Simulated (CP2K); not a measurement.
# GeNH4Cl (SMILES [NH2][GeH2][Cl]): PM3, part 2 of 2

CP2K 2026.2. The steps go on from the part before.

### 3 The distorted shape

File calc.inp:

```
&GLOBAL
    PROJECT calc
    RUN_TYPE ENERGY
    PRINT_LEVEL MEDIUM
&END GLOBAL

&FORCE_EVAL
    METHOD Quickstep
    &DFT
        CHARGE 0
        MULTIPLICITY 1
        &QS
            METHOD PM3
            EPS_DEFAULT 1.0E-10
            &SE
                &COULOMB
                    CUTOFF [angstrom] 50
                    RC_RANGE [angstrom] 0
                &END COULOMB
                &EXCHANGE
                    CUTOFF [angstrom] 50
                    RC_RANGE [angstrom] 0
                &END EXCHANGE
            &END SE
        &END QS
        ! cluster boundary conditions
        &POISSON
            PERIODIC NONE
            POISSON_SOLVER ANALYTIC
        &END POISSON
        ! self-consistent field
        &SCF
            SCF_GUESS ATOMIC
            EPS_SCF 1.0E-07
            MAX_SCF 100
            &DIAGONALIZATION
                ALGORITHM STANDARD
            &END DIAGONALIZATION
            &MIXING
                METHOD DIRECT_P_MIXING
                ALPHA 0.4
            &END MIXING
        &END SCF
        &PRINT
            &MOMENTS
                PERIODIC F
                REFERENCE COM
                MAX_MOMENT 1
            &END MOMENTS
            &MO ON
                ENERGIES T
                OCCUPATION_NUMBERS T
                NDIGITS 6
                &EACH
                    QS_SCF 0
                &END EACH
                ADD_LAST NUMERIC
            &END MO
            &HIRSHFELD OFF
            &END HIRSHFELD
        &END PRINT
    &END DFT
    ! structure
    &SUBSYS
        ! box in angstrom
        &CELL
            ABC [angstrom] 19.6 18.9 19.2
            PERIODIC NONE
        &END CELL
        &COORD
            N     -0.781641     0.542750    -0.731141
            Ge     0.558312     0.035719     0.329007
            Cl     0.408837    -2.068498     1.066054
            H     -1.690381     0.518963    -0.259189
            H     -0.879533    -0.015774    -1.592293
            H      0.558694     0.878187     1.601855
            H      1.901668     0.045684    -0.450312
        &END COORD
        &TOPOLOGY
            &CENTER_COORDINATES
            &END CENTER_COORDINATES
        &END TOPOLOGY
    &END SUBSYS
&END FORCE_EVAL
```

Started as:

```console
$ OMP_NUM_THREADS=1 cp2k.psmp -i calc.inp > calc.out 2>&1
```

What it wrote:

```text
CP2K| version string:                                       CP2K version 2026.2
 CP2K| Input file name                                                  calc.inp

 GLOBAL| Basis set file name                                           BASIS_SET
 GLOBAL| Potential file name                                           POTENTIAL
 GLOBAL| Coordinate file name                                      __STD_INPUT__
 GLOBAL| Method name                                                        CP2K
 GLOBAL| Project name                                                       calc
 GLOBAL| Run type                                                         ENERGY
 GLOBAL| FFT library                                                       FFTW3
 GLOBAL| Diagonalization library                                       ScaLAPACK
 GLOBAL| Global print level                                               MEDIUM
 GLOBAL| Total number of message passing processes                             1
 GLOBAL| Number of threads for this process                                    1
 GLOBAL| CPU model name                                                  UNKNOWN

 CELL| Volume [angstrom^3]:                                          7112.448000
 CELL| Vector a [angstrom]:      19.600     0.000     0.000   |a| =    19.600000
 CELL| Vector b [angstrom]:       0.000    18.900     0.000   |b| =    18.900000
 CELL| Vector c [angstrom]:       0.000     0.000    19.200   |c| =    19.200000
 CELL| Angle (b,c), alpha [degree]:                                    90.000000
 CELL| Angle (a,c), beta  [degree]:                                    90.000000
 CELL| Angle (a,b), gamma [degree]:                                    90.000000
 CELL| Numerically orthorhombic:                                             YES
 CELL| Periodicity                                                          NONE

 GENERATE|  Preliminary Number of Bonds generated:                             0
 GENERATE|  Achieved consistency in connectivity generation.

                                   2008 - 2015

 SEMIEMPIRICAL|                             Coulomb Integral cutoff/taper values
 SEMIEMPIRICAL| Cutoff [a.u.]                                             94.486
 SEMIEMPIRICAL| Taper  [a.u.]                                             94.486
 SEMIEMPIRICAL| Range  [a.u.]                                              0.000

 SEMIEMPIRICAL|                            Exchange Integral cutoff/taper values
 SEMIEMPIRICAL| Cutoff [a.u.]                                             94.486
 SEMIEMPIRICAL| Taper  [a.u.]                                             94.486
 SEMIEMPIRICAL| Range  [a.u.]                                              0.000

 ATOMIC KIND INFORMATION

  1. Atomic kind: N                                     Number of atoms:       1

     Orbital Basis Set                                           Nitrogen_STO-6G

       Number of orbital shell sets:                                           2
       Number of orbital shells:                                               2
       Number of primitive Cartesian functions:                               12
       Number of Cartesian basis functions:                                    4
       Number of spherical basis functions:                                    4
       Norm type:                                                              2

     AE Potential information for                                       Nitrogen
       Gaussian exponent of the core charge distribution:               3.555556
       Electronic configuration (s p d ...):                       2   3   0   0

  2. Atomic kind: Ge                                    Number of atoms:       1

     Orbital Basis Set                                          Germanium_STO-6G

       Number of orbital shell sets:                                           2
       Number of orbital shells:                                               2
       Number of primitive Cartesian functions:                               12
       Number of Cartesian basis functions:                                    4
       Number of spherical basis functions:                                    4
       Norm type:                                                              2

     AE Potential information for                                      Germanium
       Gaussian exponent of the core charge distribution:               1.343725
       Electronic configuration (s p d ...):                       2   2   0   0

  3. Atomic kind: Cl                                    Number of atoms:       1

     Orbital Basis Set                                           Chlorine_STO-6G

       Number of orbital shell sets:                                           2
       Number of orbital shells:                                               2
       Number of primitive Cartesian functions:                               12
       Number of Cartesian basis functions:                                    4
       Number of spherical basis functions:                                    4
       Norm type:                                                              2

     AE Potential information for                                       Chlorine
       Gaussian exponent of the core charge distribution:               2.040608
       Electronic configuration (s p d ...):                       2   5   0   0

  4. Atomic kind: H                                     Number of atoms:       4

     Orbital Basis Set                                           Hydrogen_STO-6G

       Number of orbital shell sets:                                           1
       Number of orbital shells:                                               1
       Number of primitive Cartesian functions:                                6
       Number of Cartesian basis functions:                                    1
       Number of spherical basis functions:                                    1
       Norm type:                                                              2

     AE Potential information for                                       Hydrogen
       Gaussian exponent of the core charge distribution:              12.500000
       Electronic configuration (s p d ...):                       1   0   0   0

 MOLECULE KIND INFORMATION

 All atoms are their own molecule, skipping detailed information

 TOTAL NUMBERS AND MAXIMUM NUMBERS

  Total number of            - Atomic kinds:                                   4
                             - Atoms:                                          7
                             - Shell sets:                                    10
                             - Shells:                                        10
                             - Primitive Cartesian functions:                 60
                             - Cartesian basis functions:                     16
                             - Spherical basis functions:                     16

  Maximum angular momentum of the orbital basis functions:                     1

 MODULE QUICKSTEP: ATOMIC COORDINATES IN ANGSTROM

   Atom Kind Element         X             Y             Z       Z(eff)     Mass
      1    1 N     7      8.912716     10.587905      8.864078   5.0000  14.0067
      2    2 Ge   32     10.252669     10.080875      9.924226   4.0000  72.6400
      3    3 Cl   17     10.103194      7.976657     10.661273   7.0000  35.4530
      4    4 H     1      8.003976     10.564118      9.336030   1.0000   1.0079
      5    4 H     1      8.814824     10.029381      8.002926   1.0000   1.0079
      6    4 H     1     10.253051     10.923342     11.197074   1.0000   1.0079
      7    4 H     1     11.596025     10.090839      9.144907   1.0000   1.0079

 SCF PARAMETERS         Density guess:                                    ATOMIC
                        --------------------------------------------------------
                        max_scf:                                             100
                        max_scf_history:                                       0
                        max_diis:                                              4
                        --------------------------------------------------------
                        eps_scf:                                        1.00E-07
                        eps_scf_history:                                0.00E+00
                        eps_diis:                                       1.00E-01
                        eps_eigval:                                     1.00E-05
                        --------------------------------------------------------
                        level_shift [a.u.]:                             0.000000
                        --------------------------------------------------------
                        Mixing method:                           DIRECT_P_MIXING
                        --------------------------------------------------------
                        No outer SCF

 PW_GRID| Information for grid number                                          1
 PW_GRID| Cutoff [a.u.]                                                      1.0
 PW_GRID| spherical cutoff:                                                   NO
 PW_GRID|   Bounds   1             -9       8                Points:          18
 PW_GRID|   Bounds   2             -9       8                Points:          18
 PW_GRID|   Bounds   3             -9       8                Points:          18
 PW_GRID| Volume element (a.u.^3)   8.230         Volume (a.u.^3)     47997.1788
 PW_GRID| Grid span                                                    FULLSPACE

 POISSON| Solver                                                        ANALYTIC
 POISSON| Periodicity                                                       NONE

 Extrapolation method: initial_guess

 Number of electrons:                                                         20
 Number of occupied orbitals:                                                 10
 Number of molecular orbitals:                                                10

 Number of orbital functions:                                                 16
 Number of independent orbital functions:                                     16

 SCF WAVEFUNCTION OPTIMIZATION

  Step     Update method      Time    Convergence         Total energy    Change
  ------------------------------------------------------------------------------
     1 P_Mix/Diag. 0.40E+00    0.0     0.78750847       -19.6534339152 -1.97E+01
     2 P_Mix/Diag. 0.40E+00    0.0     0.46766482       -20.8010939615 -1.15E+00
     3 P_Mix/Diag. 0.40E+00    0.0     0.27901816       -21.6342335061 -8.33E-01
     4 P_Mix/Diag. 0.40E+00    0.0     0.19364389       -22.1913522883 -5.57E-01
     5 P_Mix/Diag. 0.40E+00    0.0     0.13451837       -22.5478287157 -3.56E-01
     6 P_Mix/Diag. 0.40E+00    0.0     0.09318253       -22.7704325879 -2.23E-01
     7 DIIS/Diag.  0.61E-02    0.0     0.14053680       -22.9075254687 -1.37E-01
     8 P_Mix/Diag. 0.40E+00    0.0     0.00356367       -23.1208274548 -2.13E-01
     9 DIIS/Diag.  0.34E-03    0.0     0.00305900       -23.1208344516 -7.00E-06
    10 DIIS/Diag.  0.37E-03    0.0     0.00169197       -23.1208503606 -1.59E-05
    11 DIIS/Diag.  0.78E-03    0.0     0.00190228       -23.1208480636  2.30E-06
    12 DIIS/Diag.  0.80E-03    0.0     0.00050096       -23.1208471304  9.33E-07
    13 DIIS/Diag.  0.83E-03    0.0     0.00332101       -23.1208476136 -4.83E-07
    14 DIIS/Diag.  0.14E-03    0.0     0.00094046       -23.1208529600 -5.35E-06
    15 DIIS/Diag.  0.42E-04    0.0     0.00029233       -23.1208532917 -3.32E-07
    16 DIIS/Diag.  0.18E-04    0.0     0.00005099       -23.1208533238 -3.22E-08
    17 DIIS/Diag.  0.58E-05    0.0     0.00001652       -23.1208533274 -3.54E-09
    18 DIIS/Diag.  0.16E-05    0.0     0.00000634       -23.1208533276 -2.34E-10
    19 DIIS/Diag.  0.94E-06    0.0     0.00000249       -23.1208533276 -5.18E-11
    20 DIIS/Diag.  0.48E-06    0.0     0.00000092       -23.1208533277 -9.61E-12
    21 DIIS/Diag.  0.40E-06    0.0     0.00000153       -23.1208533277 -1.07E-12
    22 DIIS/Diag.  0.17E-06    0.0     0.00000032       -23.1208533277 -1.42E-12
    23 DIIS/Diag.  0.11E-06    0.0     0.00000054       -23.1208533277 -1.31E-13
    24 DIIS/Diag.  0.18E-06    0.0     0.00000030       -23.1208533277  2.10E-13
    25 DIIS/Diag.  0.12E-06    0.0     0.00000025       -23.1208533277 -1.81E-13
    26 DIIS/Diag.  0.83E-07    0.0     0.00000006       -23.1208533277 -9.24E-14

  *** SCF run converged in    26 steps ***

  Core-core repulsion energy [eV]:                            790.91352149294380
  Core Hamiltonian energy [eV]:                              -952.80055186825939
  Two-electron integral energy [eV]:                         -934.52676922942783
  Electronic energy [eV]:                                   -1420.06393648297330

  Total energy [eV]:                                         -629.15041499002950

  Atomic reference energy [eV]:                               628.19338931533025
  Heat of formation [kcal/mol]:                               -22.06953809632435

 MO| EIGENVALUES AND OCCUPATION NUMBERS
 MO|
 MO|  Index      Eigenvalue [a.u.]        Eigenvalue [eV]             Occupation
 MO|      1              -1.999115             -54.398672               2.000000
 MO|      2              -1.036314             -28.199527               2.000000
 MO|      3              -0.595669             -16.208964               2.000000
 MO|      4              -0.576860             -15.697162               2.000000
 MO|      5              -0.504454             -13.726882               2.000000
 MO|      6              -0.463240             -12.605393               2.000000
 MO|      7              -0.461599             -12.560748               2.000000
 MO|      8              -0.389330             -10.594211               2.000000
 MO|      9              -0.382701             -10.413820               2.000000
 MO|     10              -0.367243              -9.993180               2.000000
 MO| Sum:                                                              20.000000
 MO| E(Fermi):           -0.367243 a.u.         -9.993180 eV

 POPULATION ANALYSIS

  # Atom   Element   Kind        Atomic population                    Net charge
       1      N         1                 5.154568                     -0.154568
       2      Ge        2                 3.486428                      0.513572
       3      Cl        3                 7.327044                     -0.327044
       4      H         4                 0.949109                      0.050891
       5      H         4                 0.946937                      0.053063
       6      H         4                 1.071965                     -0.071965
       7      H         4                 1.063949                     -0.063949
 # Total charge                          20.000000                      0.000000

 SE_DIPOLE| Dipole type                                             non-periodic
 SE_DIPOLE| Moment [a.u.]           0.22305142      -0.74625897       0.44132443
 SE_DIPOLE| Moment [Debye]          0.56694011      -1.89680092       1.12173471
 SE_DIPOLE| Derivative [a.u.]       0.00000000       0.00000000       0.00000000

 ENERGY| Total FORCE_EVAL ( QS ) energy [hartree]            -23.120853327657660

 MEMORY| Estimated peak process memory [MiB]                                 138

 -------------------------------------------------------------------------------
 ----                             MULTIGRID INFO                            ----
 -------------------------------------------------------------------------------
 total grid count     :          1806              cutoff [a.u.]            1.00

 -------------------------------------------------------------------------------
 -                                                                             -
 -                                T I M I N G                                  -
 -                                                                             -
 -------------------------------------------------------------------------------
 SUBROUTINE                       CALLS  ASD         SELF TIME        TOTAL TIME
                                MAXIMUM       AVERAGE  MAXIMUM  AVERAGE  MAXIMUM
 CP2K                                 1  1.0    0.002    0.002    0.029    0.029
 qs_energies                          1  2.0    0.000    0.000    0.023    0.023
 scf_env_do_scf                       1  3.0    0.000    0.000    0.022    0.022
 scf_env_do_scf_inner_loop           26  4.0    0.001    0.001    0.022    0.022
 qs_scf_new_mos                      26  5.0    0.000    0.000    0.015    0.015
 calculate_dm_sparse                 26  6.0    0.000    0.000    0.008    0.008
 cp_dbcsr_plus_fm_fm_t               26  7.0    0.000    0.000    0.008    0.008
 dbcsr_multiply_generic              26  8.0    0.001    0.001    0.007    0.007
 qs_ks_update_qs_env                 26  5.0    0.000    0.000    0.005    0.005
 rebuild_ks_matrix                   26  6.0    0.000    0.000    0.005    0.005
 build_se_fock_matrix                26  7.0    0.000    0.000    0.005    0.005
 build_fock_matrix_coulomb           26  8.0    0.001    0.001    0.004    0.004
 qs_init_subsys                       1  2.0    0.000    0.000    0.003    0.003
 make_m2s                            52  9.0    0.000    0.000    0.003    0.003
 qs_diis_b_step                      25  6.0    0.000    0.000    0.002    0.002
 -------------------------------------------------------------------------------

 -------------------------------------------------------------------------------
```

Run time: 0.22 s. Hardware: 1 thread of Arm Neoverse V2, shared host.

### 4 Results

This closing draws on all 2 parts.

At PM3:

| quantity | value |
| --- | --- |
| first shape: total energy | -23.12534 Eh |
| first shape: dipole moment | 2.11 D |
| first shape: HOMO energy | -9.87 eV |
| first shape: heat of formation | -24.9 kcal/mol |
| distorted shape: total energy | -23.12085 Eh |
| distorted shape: dipole moment | 2.28 D |
| distorted shape: HOMO energy | -9.99 eV |
| distorted shape: heat of formation | -22.1 kcal/mol |
| energy change with the atoms displaced | 0.122 eV |

What this shows: With the atoms displaced the energy rises by 0.12 eV (11.8 kJ/mol). The first shape isn't relaxed at this level, so the change isn't measured from a minimum.
